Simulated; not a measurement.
**DyMgSb3: one candidate of a structure search**

The task: take a trial cell of DyMgSb3 to zero force and stress.

Method: DFT PBE, scalar-relativistic, plane waves, PAW; 4f electrons in the core of a trivalent norm-conserving potential.

2 further runs of the same task are left out: 1 that didn't finish, 1 set aside as unsound or not needed.

### 1 The starting structure

It takes space group Pm-3m (No. 221, cubic). The conventional cell has a = 4.758 Å, b = 4.758 Å, c = 4.758 Å, α = 90.00°, β = 90.00°, γ = 90.00°. Around Dy (site symmetry m-3m) lie 12 Sb at 3.36 Å. Around Mg (site symmetry m-3m) lie 6 Sb at 2.38 Å. Around Sb (site symmetry 4/mmm) lie 2 Mg at 2.38 Å.

As a file:

```xyz
5
Lattice="4.7578 0.0000 0.0000 0.0000 4.7578 0.0000 0.0000 0.0000 4.7578" Properties=species:S:1:pos:R:3 pbc="T T T"
Dy    0.0000    0.0000    0.0000
Mg    2.3789    2.3789    2.3789
Sb    2.3789    2.3789    0.0000
Sb    0.0000    2.3789    2.3789
Sb    2.3789    0.0000    2.3789
```

Recipe of the guess: species swapped into a database cell of SmCoO3 (Pm-3m, No. 221), with Dy on the Sm sites, Mg on the Co sites and Sb on the O sites. Lengths come from tabulated atomic sizes and are only a guess.

### 2 The guess as it stands, on a coarse mesh

Contents of input.yaml:

```yaml
crystal:
  lattice:
    - [4.75775561, 0.0, 0.0]
    - [0.0, 4.75775561, 0.0]
    - [0.0, 0.0, 4.75775561]
  atoms:
    - { symbol: Dy, position: [0.0, 0.0, 0.0] }
    - { symbol: Mg, position: [0.5, 0.5, 0.5] }
    - { symbol: Sb, position: [0.5, 0.5, 0.0] }
    - { symbol: Sb, position: [0.0, 0.5, 0.5] }
    - { symbol: Sb, position: [0.5, 0.0, 0.5] }
basis:
  ecutwfc: 630
kpoints:
  mp_grid: { grid: [4, 4, 4] }
hamiltonian:
  xc: pbe
  pseudopotentials:
    kind: paw
    paw: { Dy: "pseudopotentials/pbe/nc/lanthanide_3plus/Dy.nc.paw" }
scf:
  occupations: { method: gaussian, width: 0.1 }
  lower_state_search: "off"
output:
  forces: true
  stress: true
  eigenvalues: true
```

Started as:

```sh
> dft run input.yaml --threads 1 --pin off --max-ram 2560MiB --backend cpu --events-out ev --progress --plain --runs-dir out
```

The log of the run (excerpt; [...] marks lines left out):

```text
Warning: RAYON_NUM_THREADS=1 ignored (pool sized by the plan → 1); use --threads N
Dy: read from a norm-conserving record beside PAW files; such a site has no one-centre terms, and under a hybrid no exact exchange with its core (scaled_semilocal), whatever hamiltonian.pseudopotentials.frozen_core_exchange says
[...]
Pseudopotentials: kind: paw
Pseudopotential: Dy, nc, valence charge 11, recommended cutoff 625.861884 eV (normal), <dir>
Pseudopotential: Mg, paw, valence charge 10, recommended cutoff 420 eV (normal), Mg.paw
Pseudopotential: Sb, paw, valence charge 15, recommended cutoff 420 eV (normal), Sb.paw
Functional definition: PBE
[...]
Crystal: 5 atoms, lattice volume = 107.698 Å³
Basis set: ecut = 630 eV, 3887 PW (Γ), exchange–correlation on 80×80×80 points (8 copies of the dense FFT grid, shifted against one another)
Bands: 40, of which v1, the nominal top of the filled ones, is band 33 counted from 1 (32 counted from 0)
Symmetry: 48 space group operations
Space group: Pm-3m (ITA 221), of the structure as read, at distance tolerance 4.8e-5 Å
k-points: 10 of 64
[...]
SCF iter   1: F=—  HF=-22554.951091 eV  |F-HF|=—  |Δ(HF+E_count)|=         —  Δρ=3.12e-2  dr2=1.49e0  ethr=3.10e-3  ⟨swp⟩=8.9  Hψ=1985  notcnv=0
[...]
SCF iter   8: F=-22554.308028 eV  HF=-22554.308028 eV  |F-HF|=2.34e-8  |Δ(HF+E_count)|=   8.54e-8  Δρ=7.72e-6  dr2=5.18e-8  ethr=1.52e-10  ⟨swp⟩=12.1  Hψ=2381  notcnv=0
[...]
SCF converged after 8 iterations
Free energy (F): -22554.308028 eV
[...]
E sigma→0 (E₀):  -22554.295796 eV
Entropy (-TS):   -0.024464 eV (-4.893 meV/atom)
Fermi energy:    14.022720 eV
[...]
--- Forces (eV/Å), atoms counted from 1 ---
  atom   1  Dy     0.00000000     0.00000000     0.00000000
  atom   2  Mg     0.00000000     0.00000000     0.00000000
  atom   3  Sb     0.00000000    -0.00000000    -0.00000000
  atom   4  Sb     0.00000000     0.00000000     0.00000000
  atom   5  Sb     0.00000000    -0.00000000     0.00000000
[...]
--- Stress (GPa, compression-positive) ---
       31.359961       0.000000      -0.000000
       -0.000000      31.359961       0.000000
        0.000000       0.000000      31.359961
  P = ⅓ Tr σ = 31.3600 GPa (313.600 kbar)
--- Band table (eV; the first three rows and the last of 10) ---
[...]
```

Wall time 4.6 s (1 thread of Arm Neoverse V2, shared host); peak memory 0.38 GiB.

The probe gives pressure 31.4 GPa, largest force 0.00 eV/Å, gap on this mesh none (metal). A cheap, loose relaxation comes first.

### 3 A loose first relaxation

Changes to input.yaml since step 2:

```diff
@@ -27 +27,6 @@
   eigenvalues: true
+relax:
+  adjacent_minimum: "off"
+  f_tol: 0.04
+  max_steps: 70
+  cell: { stress_tol: 0.4 }
```

Started as:

```sh
> dft run input.yaml --threads 1 --pin off --max-ram 2560MiB --backend cpu --events-out ev --progress --plain --runs-dir out
```

The log of the run:

```text
Warning: RAYON_NUM_THREADS=1 ignored (pool sized by the plan → 1); use --threads N
Dy: read from a norm-conserving record beside PAW files; such a site has no one-centre terms, and under a hybrid no exact exchange with its core (scaled_semilocal), whatever hamiltonian.pseudopotentials.frozen_core_exchange says
Engine: dft, aarch64-unknown-linux-gnu
Pseudopotentials: kind: paw
Pseudopotential: Dy, nc, valence charge 11, recommended cutoff 625.861884 eV (normal), <dir>
Pseudopotential: Mg, paw, valence charge 10, recommended cutoff 420 eV (normal), Mg.paw
Pseudopotential: Sb, paw, valence charge 15, recommended cutoff 420 eV (normal), Sb.paw
Functional definition: PBE
  parameter kappa = 0.804
  parameter beta = 0.06672455060314922
  exchange = pbe_x(kappa = kappa, mu = beta*pi^2/3)
  correlation = pbe_c(beta = beta)
Crystal: 5 atoms, lattice volume = 107.698 Å³
Basis set: ecut = 630 eV, 3887 PW (Γ), exchange–correlation on 80×80×80 points (8 copies of the dense FFT grid, shifted against one another)
Bands: 40, of which v1, the nominal top of the filled ones, is band 33 counted from 1 (32 counted from 0)
Symmetry: 48 space group operations
Space group: Pm-3m (ITA 221), of the structure as read, at distance tolerance 4.8e-5 Å
k-points: 10 of 64
Non-local potential: Dy, projectors of the file, l = 0: 2, l = 1: 2, l = 2: 2, l = 3: 1
Non-local potential: Mg, projectors of the file, l = 0: 3, l = 1: 2, l = 2: 1
Non-local potential: Sb, projectors of the file, l = 0: 2, l = 1: 2, l = 2: 2, l = 3: 2
PAW form: soft (Blöchl's): semilocal exchange-correlation on the pseudo side does not see the compensation charge
PAW one-centre angular grid: Mg, 110 points (default); XC on 64 Gauss nodes
PAW one-centre angular grid: Sb, 590 points (default); XC on 64 Gauss nodes
Initial density: superposition of atomic densities (chi_scale 0.1, normalization cell, long waves kept (reshape's long-wave potential 0.00 eV rms))
Initial wavefunctions: pseudopotential atomic-orbital guess
Functional: x = pbe(κ = 0.804, μ = 0.2195149727645171), c = pbe(β = 0.06672455060314922)
SCF iter   1: F=—  HF=-22554.951091 eV  |F-HF|=—  |Δ(HF+E_count)|=         —  Δρ=3.12e-2  dr2=1.49e0  ethr=3.10e-3  ⟨swp⟩=8.9  Hψ=1985  notcnv=0
preconditioner: auto → Kerker (q_TF=auto, 2.514 Å⁻¹)  [metal: Δε(μ)=0.141 eV  Ē_g=7.125 eV  σ=0.100 eV  W_gap=0.48  n_scr=26 (ndim 8)  ℏωp=16.0 eV  f_vac=0.000  D(μ)=4.30/eV (n_scr^D=32)]
SCF iter   2: F=—  HF=-22554.487618 eV  |F-HF|=—  |Δ(HF+E_count)|=   4.63e-1  Δρ=1.72e-2  dr2=5.09e-1  ethr=2.25e-3  ⟨swp⟩=3.4  Hψ=748  notcnv=0  defer=17
SCF iter   3: F=—  HF=-22554.316894 eV  |F-HF|=—  |Δ(HF+E_count)|=   1.71e-1  Δρ=3.37e-3  dr2=2.95e-2  ethr=7.72e-4  ⟨swp⟩=3.9  Hψ=787  notcnv=0  defer=17
SCF iter   4: F=—  HF=-22554.308313 eV  |F-HF|=—  |Δ(HF+E_count)|=   8.58e-3  Δρ=1.15e-3  dr2=1.47e-3  ethr=4.47e-5  ⟨swp⟩=2.4  Hψ=661  notcnv=0  defer=17
SCF iter   5: F=—  HF=-22554.308090 eV  |F-HF|=—  |Δ(HF+E_count)|=   2.23e-4  Δρ=2.50e-4  dr2=9.35e-5  ethr=2.23e-6  ⟨swp⟩=2.6  Hψ=707  notcnv=0  defer=17
SCF iter   6: F=—  HF=-22554.308029 eV  |F-HF|=—  |Δ(HF+E_count)|=   6.10e-5  Δρ=6.14e-5  dr2=5.30e-6  ethr=1.42e-7  ⟨swp⟩=2.6  Hψ=752  notcnv=0  defer=17
SCF iter   7: F=—  HF=-22554.308028 eV  |F-HF|=—  |Δ(HF+E_count)|=   7.99e-7  Δρ=2.48e-5  dr2=9.37e-7  ethr=8.03e-9  ⟨swp⟩=2.7  Hψ=769  notcnv=0  defer=17
SCF iter   8: F=-22554.308028 eV  HF=-22554.308028 eV  |F-HF|=2.34e-8  |Δ(HF+E_count)|=   8.54e-8  Δρ=7.72e-6  dr2=5.18e-8  ethr=1.52e-10  ⟨swp⟩=12.1  Hψ=2381  notcnv=0
SCF 1 converged in 8 iterations: F = -22554.308028 eV  dr2 = 5.18e-8
relax step   1: F+E_penalty+E_count = -22554.30802822 eV  Δ(F+E_penalty+E_count) = +0.000e0 eV  max|allowed force component| = 6.116e-29 eV/Å  Δτ_max = 0.0000 Å  P = +31.360 GPa  Ω = 107.698 Å³  (8 SCF iters, dr2 threshold 1.00e-7 eV, accepted)
Crystal: 5 atoms, lattice volume = 124.229 Å³
Basis set: ecut = 630 eV, 4457 PW (Γ), exchange–correlation on 80×80×80 points (8 copies of the dense FFT grid, shifted against one another)
Initial density: handed on by an earlier stage of this run
Initial wavefunctions: those handed on with the density
iter 1 solved again at ethr=1.01e-4 eV; its pass at ethr=3.10e-3 eV (dr2=6.65e-2 eV) is discarded
SCF iter   1: F=—  HF=-22556.545696 eV  |F-HF|=—  |Δ(HF+E_count)|=         —  Δρ=5.19e-3  dr2=6.99e-2  ethr=1.01e-4  ⟨swp⟩=2.1  Hψ=2603  notcnv=0
preconditioner: auto → Kerker (q_TF=auto, 2.455 Å⁻¹)  [metal: Δε(μ)=0.061 eV  Ē_g=6.691 eV  σ=0.100 eV  W_gap=0.33  n_scr=26 (ndim 8)  ℏωp=14.9 eV  f_vac=0.000  D(μ)=4.64/eV (n_scr^D=32)]
SCF iter   2: F=—  HF=-22556.528349 eV  |F-HF|=—  |Δ(HF+E_count)|=   1.73e-2  Δρ=3.29e-3  dr2=2.74e-2  ethr=1.01e-4  ⟨swp⟩=1.8  Hψ=418  notcnv=0
SCF iter   3: F=—  HF=-22556.519494 eV  |F-HF|=—  |Δ(HF+E_count)|=   8.85e-3  Δρ=5.62e-4  dr2=8.42e-4  ethr=4.16e-5  ⟨swp⟩=3.1  Hψ=654  notcnv=0
SCF iter   4: F=—  HF=-22556.519428 eV  |F-HF|=—  |Δ(HF+E_count)|=   6.65e-5  Δρ=2.54e-4  dr2=1.48e-4  ethr=1.28e-6  ⟨swp⟩=2.5  Hψ=647  notcnv=0
SCF iter   5: F=—  HF=-22556.519259 eV  |F-HF|=—  |Δ(HF+E_count)|=   1.69e-4  Δρ=7.55e-5  dr2=1.06e-5  ethr=2.24e-7  ⟨swp⟩=2.2  Hψ=740  notcnv=0
SCF iter   6: F=—  HF=-22556.519258 eV  |F-HF|=—  |Δ(HF+E_count)|=   1.13e-6  Δρ=2.21e-5  dr2=5.53e-7  ethr=1.61e-8  ⟨swp⟩=2.2  Hψ=743  notcnv=0
SCF iter   7: F=-22556.519258 eV  HF=-22556.519258 eV  |F-HF|=1.02e-8  |Δ(HF+E_count)|=   6.80e-8  Δρ=6.04e-6  dr2=5.87e-8  ethr=7.58e-10  ⟨swp⟩=9.4  Hψ=1918  notcnv=0
SCF 2 converged in 7 iterations: F = -22556.519258 eV  dr2 = 5.87e-8
relax step   2: F+E_penalty+E_count = -22556.51925810 eV  Δ(F+E_penalty+E_count) = -2.211e0 eV  max|allowed force component| = 4.336e-29 eV/Å  Δτ_max = 0.0000 Å  P = +13.422 GPa  Ω = 124.229 Å³  energy of the carried Pulay correction = -3.162e-3 eV  (7 SCF iters, dr2 threshold 5.00e-7 eV, accepted)
Crystal: 5 atoms, lattice volume = 140.284 Å³
Basis set: ecut = 630 eV, 5041 PW (Γ), exchange–correlation on 80×80×80 points (8 copies of the dense FFT grid, shifted against one another)
iter 1 solved again at ethr=7.72e-5 eV; its pass at ethr=3.10e-3 eV (dr2=5.10e-2 eV) is discarded
SCF iter   1: F=—  HF=-22557.353905 eV  |F-HF|=—  |Δ(HF+E_count)|=         —  Δρ=3.96e-3  dr2=5.19e-2  ethr=7.72e-5  ⟨swp⟩=2.4  Hψ=2539  notcnv=0
preconditioner: auto → Kerker (q_TF=auto, 2.406 Å⁻¹)  [metal: Δε(μ)=0.083 eV  Ē_g=6.178 eV  σ=0.100 eV  W_gap=0.44  n_scr=26 (ndim 8)  ℏωp=14.0 eV  f_vac=0.000  D(μ)=4.38/eV (n_scr^D=26)]
SCF iter   2: F=—  HF=-22557.341075 eV  |F-HF|=—  |Δ(HF+E_count)|=   1.28e-2  Δρ=2.41e-3  dr2=1.89e-2  ethr=7.72e-5  ⟨swp⟩=1.9  Hψ=456  notcnv=0
SCF iter   3: F=—  HF=-22557.334608 eV  |F-HF|=—  |Δ(HF+E_count)|=   6.47e-3  Δρ=4.98e-4  dr2=9.52e-4  ethr=2.86e-5  ⟨swp⟩=2.9  Hψ=625  notcnv=0
SCF iter   4: F=—  HF=-22557.334409 eV  |F-HF|=—  |Δ(HF+E_count)|=   1.99e-4  Δρ=2.14e-4  dr2=1.48e-4  ethr=1.44e-6  ⟨swp⟩=2.4  Hψ=705  notcnv=0
SCF iter   5: F=—  HF=-22557.334281 eV  |F-HF|=—  |Δ(HF+E_count)|=   1.28e-4  Δρ=5.73e-5  dr2=5.87e-6  ethr=2.24e-7  ⟨swp⟩=2.3  Hψ=578  notcnv=0
SCF iter   6: F=-22557.334282 eV  HF=-22557.334282 eV  |F-HF|=3.65e-8  |Δ(HF+E_count)|=   1.11e-6  Δρ=1.41e-5  dr2=3.36e-7  ethr=7.58e-10  ⟨swp⟩=8.2  Hψ=2358  notcnv=0
SCF 3 converged in 6 iterations: F = -22557.334282 eV  dr2 = 3.36e-7
relax step   3: F+E_penalty+E_count = -22557.33428202 eV  Δ(F+E_penalty+E_count) = -8.150e-1 eV  max|allowed force component| = 1.804e-29 eV/Å  Δτ_max = 0.0000 Å  P = +3.788 GPa  Ω = 140.284 Å³  energy of the carried Pulay correction = -5.833e-3 eV  (6 SCF iters, dr2 threshold 5.00e-7 eV, accepted)
[... 10 lines left out ...]
relax step   4: F+E_penalty+E_count = -22557.43862548 eV  Δ(F+E_penalty+E_count) = -1.043e-1 eV  max|allowed force component| = 2.198e-29 eV/Å  Δτ_max = 0.0000 Å  P = +0.726 GPa  Ω = 147.996 Å³  energy of the carried Pulay correction = -6.999e-3 eV  (5 SCF iters, dr2 threshold 5.00e-7 eV, accepted)
[... 10 lines left out ...]
relax step   5: F+E_penalty+E_count = -22557.44313466 eV  Δ(F+E_penalty+E_count) = -4.509e-3 eV  max|allowed force component| = 1.152e-29 eV/Å  Δτ_max = 0.0000 Å  P = -0.017 GPa  Ω = 150.207 Å³  energy of the carried Pulay correction = -7.321e-3 eV  (5 SCF iters, dr2 threshold 5.00e-7 eV, accepted)
[... 10 lines left out ...]
relax step   6: F+E_penalty+E_count = -22557.49632206 eV  Δ(F+E_penalty+E_count) = -5.319e-2 eV  max|allowed force component| = 1.520e-29 eV/Å  Δτ_max = 0.0000 Å  P = +0.413 GPa  Ω = 150.207 Å³  stress off target by 4.13e-1 GPa  SCF on the basis re-selected at this cell (its energy is not comparable with the rows above)  (5 SCF iters)
[... 9 lines left out ...]
relax step   7: F+E_penalty+E_count = -22557.49789191 eV  Δ(F+E_penalty+E_count) = -1.570e-3 eV  max|allowed force component| = 4.452e-29 eV/Å  Δτ_max = 0.0000 Å  P = +0.035 GPa  Ω = 151.457 Å³  energy of the carried Pulay correction = -1.688e-4 eV  (4 SCF iters, dr2 threshold 4.27e-7 eV, accepted)
iter 1 solved again at ethr=1.02e-7 eV; its pass at ethr=3.10e-3 eV (dr2=6.75e-5 eV) is discarded
SCF iter   1: F=—  HF=-22557.498079 eV  |F-HF|=—  |Δ(HF+E_count)|=         —  Δρ=1.46e-5  dr2=2.59e-7  ethr=1.02e-7  ⟨swp⟩=5.9  Hψ=3323  notcnv=0
preconditioner: auto → Resta (q_TF=auto, 2.376 Å⁻¹)  ε∞=6.4  [insulator: Δε(μ)=0.104 eV  Ē_g=5.828 eV  σ=0.100 eV  W_gap=0.54  n_scr=32 (ndim 8)  ℏωp=13.5 eV  f_vac=0.000  D(μ)=4.19/eV (n_scr^D=26)  ε∞_Penn≈6.4]
SCF iter   2: F=—  HF=-22557.498046 eV  |F-HF|=—  |Δ(HF+E_count)|=   3.34e-5  Δρ=8.62e-6  dr2=1.06e-7  ethr=3.92e-10  ⟨swp⟩=3.3  Hψ=951  notcnv=0
SCF iter   3: F=—  HF=-22557.498046 eV  |F-HF|=—  |Δ(HF+E_count)|=   3.02e-8  Δρ=1.89e-6  dr2=7.85e-9  ethr=1.61e-10  ⟨swp⟩=2.6  Hψ=618  notcnv=0
SCF iter   4: F=-22557.498046 eV  HF=-22557.498046 eV  |F-HF|=4.44e-10  |Δ(HF+E_count)|=  9.09e-11  Δρ=8.60e-7  dr2=6.54e-10  ethr=4.85e-12  ⟨swp⟩=9.5  Hψ=1997  notcnv=0
SCF 8 converged in 4 iterations: F = -22557.498046 eV  dr2 = 6.54e-10
relax step   8: F+E_penalty+E_count = -22557.49804606 eV  Δ(F+E_penalty+E_count) = -1.542e-4 eV  max|allowed force component| = 1.272e-28 eV/Å  Δτ_max = 0.0000 Å  P = +0.035 GPa  Ω = 151.457 Å³  stress off target by 3.54e-2 GPa  SCF on the basis re-selected at this cell (its energy is not comparable with the rows above)  (4 SCF iters)
basis re-selected at this cell: Δ(F+E_penalty+E_count) = -1.542e-4 eV, ΔP = +0.000 GPa vs the last step (what re-selecting the basis moved, of the pressure what is left beyond the Pulay correction that the steps carried, after the strain that the cell walked since its last selection, with what the two solves' SCF thresholds leave and, on support functions, any second-order correction that the steps lacked; it is no measure of the basis error at this ecutwfc). This SCF's stress stands 3.54e-2 GPa from its target on what of the cell is left free (relax.cell.stress_tol is 4.00e-1 GPa) and its largest allowed force component is 1.27e-28 eV/Å (relax.f_tol is 4.00e-2 eV/Å): within both
SCF converged after 4 iterations
Free energy (F): -22557.498046 eV
Harris-Foulkes:  -22557.498046 eV  (|F-HF|=4.44e-10)
Internal energy: -22557.477093 eV  (E = F + TS)
E sigma→0 (E₀):  -22557.487570 eV
Entropy (-TS):   -0.020953 eV (-4.191 meV/atom)
Fermi energy:    8.920115 eV
--- Per-component energies (eV) ---
  E_band       = -1022.473270
  E_kinetic    = 978.391827
  E_local      = -7535.451726  (includes V_loc(G=0)·N_el)
  E_nonlocal   = 1205.264501
  E_hartree    = 3180.879458
  E_xc         = -739.688779
  E_vxc        = -523.901710  (∫ρ·V_xc dr)
  E_paw        = -14017.049850  (= ΣΔE_a)
  E_vpaw       = -1508.536057  (= ΣTr[D̂ρ^β])
  E_aug_tail   = -0.000002  (compensation charges beyond the density's cutoff)
  E_ewald      = -5629.822522
  E_smearing   = -0.020953  (= −TS)
  E_closure    = -0.000000  (closes the sum)
  Σ components = -22557.498046   (vs F -22557.498046, Δ=0.00e0)
--- Forces (eV/Å), atoms counted from 1 ---
  atom   1  Dy     0.00000000     0.00000000    -0.00000000
  atom   2  Mg     0.00000000    -0.00000000     0.00000000
  atom   3  Sb     0.00000000    -0.00000000     0.00000000
  atom   4  Sb     0.00000000     0.00000000     0.00000000
  atom   5  Sb     0.00000000    -0.00000000     0.00000000
  max |Σ_I F_I| component: 3.74e-28 eV/Å
--- Stress (GPa, compression-positive) ---
        0.035440       0.000000      -0.000000
        0.000000       0.035440      -0.000000
       -0.000000      -0.000000       0.035440
  P = ⅓ Tr σ = 0.0354 GPa (0.354 kbar)
--- Band table (eV; the first three rows and the last of 10) ---
  k-point 0: bands = ["-66.8261", "-40.7409", "-33.5848", "-33.5848", "-33.5848", "-19.9614", "-19.9425", "-19.9425", "-19.9425", "-19.9415", "-19.9415", "-19.9398", "-19.9398", "-19.9294", "-19.9294", "-19.9294", "-19.9236", "-19.8971", "-19.8971", "-19.8971", "-16.3503", "-16.3503", "-16.3503", "-2.1106", "0.7652", "0.7652", "4.9991", "4.9991", "4.9991", "8.2620", "8.7941", "8.7941", "8.7941", "9.5218", "9.5218", "9.6589", "9.6589", "9.6589", "9.7084", "9.7084"]
  k-point 1: bands = ["-66.8261", "-40.7409", "-33.5852", "-33.5848", "-33.5848", "-19.9585", "-19.9428", "-19.9421", "-19.9421", "-19.9419", "-19.9413", "-19.9399", "-19.9379", "-19.9300", "-19.9256", "-19.9251", "-19.9251", "-19.9020", "-19.9020", "-19.8971", "-16.3518", "-16.3499", "-16.3499", "-1.8526", "0.2033", "0.8157", "5.1700", "5.1700", "5.4293", "7.5744", "7.9231", "7.9231", "8.2118", "9.2282", "9.2282", "9.4494", "9.7425", "9.8820", "10.8746", "10.8746"]
  k-point 2: bands = ["-66.8261", "-40.7409", "-33.5856", "-33.5848", "-33.5848", "-19.9548", "-19.9448", "-19.9418", "-19.9418", "-19.9413", "-19.9413", "-19.9399", "-19.9345", "-19.9306", "-19.9289", "-19.9138", "-19.9138", "-19.9137", "-19.9137", "-19.8971", "-16.3533", "-16.3495", "-16.3495", "-1.3911", "-0.5170", "0.8687", "5.3937", "5.3937", "6.4866", "6.6777", "6.9967", "7.3712", "7.3712", "8.8632", "8.8632", "9.8355", "10.1821", "11.6897", "11.9832", "12.0276"]
  k-point 9: bands = ["-66.8260", "-40.7409", "-33.5856", "-33.5856", "-33.5856", "-19.9475", "-19.9466", "-19.9466", "-19.9466", "-19.9385", "-19.9385", "-19.9385", "-19.9383", "-19.9383", "-19.9154", "-19.9154", "-19.9154", "-19.9063", "-19.9063", "-19.9063", "-16.3528", "-16.3528", "-16.3528", "-0.2051", "-0.2051", "-0.2051", "2.8903", "5.2778", "5.2778", "5.2778", "8.3457", "9.6826", "9.6826", "10.3860", "10.3860", "10.3860", "10.4618", "10.4618", "10.8965", "10.8965"]
--- Relaxed structure (6 steps of the walk, 6 accepted, 2 SCFs on fresh bases) ---
  F+E_penalty+E_count = -22557.49804606 eV   max|allowed force component| = 1.272e-28 eV/Å   (the final SCF, on the basis selected at the relaxed cell)
  cell:  # Å, volume = 151.4575 Å³
    - [5.330446069974889, -1.645065160830764e-33, -2.1827206036388667e-33]
    - [-1.645065160830764e-33, 5.330446069974889, 0.0]
    - [-3.209883240645394e-33, 0.0, 5.330446069974889]
  atoms:
    - { symbol: Dy, position: [7.935727412849416e-35, -9.803701506232786e-37, -3.584148937817207e-36] }
    - { symbol: Mg, position: [0.49999999999999994, 0.49999999999999994, 0.49999999999999994] }
    - { symbol: Sb, position: [0.49999999999999994, 0.49999999999999994, 8.433291618885405e-37] }
    - { symbol: Sb, position: [-2.500470964880182e-35, 0.49999999999999994, 0.49999999999999994] }
    - { symbol: Sb, position: [0.49999999999999994, 3.368045839828961e-36, 0.49999999999999994] }
```

Wall time 38 s (1 thread of Arm Neoverse V2, shared host); peak memory 0.46 GiB.

Relaxation path:

```csv
step,E - E(step 1) (eV/cell),largest force component (eV/Å),pressure (GPa),volume (Å³)
1,0.0000,0.0000,31.36,107.70
2,-2.2112,0.0000,13.42,124.23
3,-3.0263,0.0000,3.79,140.28
4,-3.1306,0.0000,0.73,148.00
5,-3.1351,0.0000,-0.02,150.21
6,-3.1883,0.0000,0.41,150.21
7,-3.1899,0.0000,0.04,151.46
8,-3.1900,0.0000,0.04,151.46
```

Step 1 is the start. Steps 6, 8 each repeat the geometry before them on a plane-wave basis chosen anew, so the energy can jump there without any move.

|  | before | after | change |
| --- | --- | --- | --- |
| a (Å) | 4.758 | 5.330 | +12.0 % |
| b (Å) | 4.758 | 5.330 | +12.0 % |
| c (Å) | 4.758 | 5.330 | +12.0 % |
| volume (Å³/atom) | 21.54 | 30.29 | +40.6 % |
| shortest distance (Å) | 2.379 | 2.665 | +12.0 % |
| space group (0.01 Å) | Pm-3m | Pm-3m | same |

The run keeps the 48 symmetry operations of the start, so it could not have lowered the symmetry.

(Part 1 of 2 ends here.)
